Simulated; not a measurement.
# BaCuP2O7 (P-1): from the listed cell to zero pressure

Method: DFT PBE+U (U_eff = 4 eV on Cu 3d), scalar-relativistic, plane waves, PAW.

## (1) The structure to begin with

It takes space group P-1 (No. 2, triclinic). The conventional cell has a = 5.231 Å, b = 7.353 Å, c = 7.578 Å, α = 103.00°, β = 90.83°, γ = 95.58°. Ba (site symmetry 1) has 9 O at 2.70 to 3.00 Å as nearest neighbours. Cu (site symmetry 1) has 4 O at 1.94 to 2.02 Å as nearest neighbours. Around P (site symmetry 1) lie 4 O at 1.48 to 1.62 Å. Around P (site symmetry 1) lie 4 O at 1.50 to 1.61 Å. O (site symmetry 1) is surrounded by 1 P at 1.53 Å and 1 Cu at 1.94 Å. Around O (site symmetry 1) lie 1 P at 1.54 Å and 1 Cu at 2.02 Å. O (site symmetry 1) has 1 P at 1.48 Å as nearest neighbours. O (site symmetry 1) is surrounded by 1 P at 1.53 Å and 1 Cu at 1.96 Å.

Coordinates:

```cif
data_structure
_symmetry_space_group_name_H-M 'P-1'
_symmetry_Int_Tables_number 2
_cell_length_a 5.2310
_cell_length_b 7.3530
_cell_length_c 7.5780
_cell_angle_alpha 103.000
_cell_angle_beta 90.830
_cell_angle_gamma 95.580
_cell_volume 282.46
loop_
_atom_site_label
_atom_site_type_symbol
_atom_site_symmetry_multiplicity
_atom_site_Wyckoff_symbol
_atom_site_fract_x
_atom_site_fract_y
_atom_site_fract_z
_atom_site_occupancy
Ba1 Ba 2 i 0.79770 0.22410 0.07360 1
Cu1 Cu 2 i 0.18480 0.64180 0.40100 1
P1 P 2 i 0.28830 0.18700 0.40290 1
P2 P 2 i 0.30460 0.26730 0.78490 1
O1 O 2 i 0.56060 0.28230 0.40090 1
O2 O 2 i 0.08770 0.32760 0.41170 1
O3 O 2 i 0.22580 0.01980 0.25270 1
O4 O 2 i 0.56330 0.38470 0.79010 1
O5 O 2 i 0.29030 0.15670 0.92860 1
O6 O 2 i 0.26920 0.12060 0.59210 1
O7 O 2 i 0.08140 0.38920 0.79560 1
```

The moments start at Cu 1.00 μB.

## (2) First run, at the start cell

Contents of input.yaml:

```yaml
crystal:
  lattice:
    - [5.231, 0.0, 0.0]
    - [-0.7149725868, 7.3181570904, 0.0]
    - [-0.1097728327, -1.7235199734, 7.3785847442]
  atoms:
    - { symbol: Ba, position: [0.7977, 0.2241, 0.0736] }
    - { symbol: Ba, position: [0.2023, 0.7759, 0.9264] }
    - { symbol: Cu, position: [0.1848, 0.6418, 0.401], spin: 1.0 }
    - { symbol: Cu, position: [0.8152, 0.3582, 0.599], spin: 1.0 }
    - { symbol: P, position: [0.2883, 0.187, 0.4029] }
    - { symbol: P, position: [0.7117, 0.813, 0.5971] }
    - { symbol: P, position: [0.3046, 0.2673, 0.7849] }
    - { symbol: P, position: [0.6954, 0.7327, 0.2151] }
    - { symbol: O, position: [0.5606, 0.2823, 0.4009] }
    - { symbol: O, position: [0.4394, 0.7177, 0.5991] }
    - { symbol: O, position: [0.0877, 0.3276, 0.4117] }
    - { symbol: O, position: [0.9123, 0.6724, 0.5883] }
    - { symbol: O, position: [0.2258, 0.0198, 0.2527] }
    - { symbol: O, position: [0.7742, 0.9802, 0.7473] }
    - { symbol: O, position: [0.5633, 0.3847, 0.7901] }
    - { symbol: O, position: [0.4367, 0.6153, 0.2099] }
    - { symbol: O, position: [0.2903, 0.1567, 0.9286] }
    - { symbol: O, position: [0.7097, 0.8433, 0.0714] }
    - { symbol: O, position: [0.2692, 0.1206, 0.5921] }
    - { symbol: O, position: [0.7308, 0.8794, 0.4079] }
    - { symbol: O, position: [0.0814, 0.3892, 0.7956] }
    - { symbol: O, position: [0.9186, 0.6108, 0.2044] }
basis:
  ecutwfc: 420
  ecutrho_ratio: 4
kpoints:
  mp_grid: { grid: [3, 2, 2] }
hamiltonian:
  xc: pbe
  hubbard: { sites: [{ species: Cu, l: d, u_eff: 4.0 }] }
scf:
  occupations: { method: gaussian, width: 0.05 }
output:
  forces: true
  stress: true
  eigenvalues: true
  populations: true
  hubbard: { sites: [{ species: Cu, l: d }] }
magnetization:
  spin_polarized: true
```

Command:

```console
> dft run input.yaml --threads 8 --pin off --max-ram 22528MiB --backend cpu --events-out ev --progress --plain --runs-dir out
```

Q: Estimate wall time and peak memory on 8 threads of Arm Neoverse V2, shared host.

About 13 s, with a peak of 1.6 GiB.
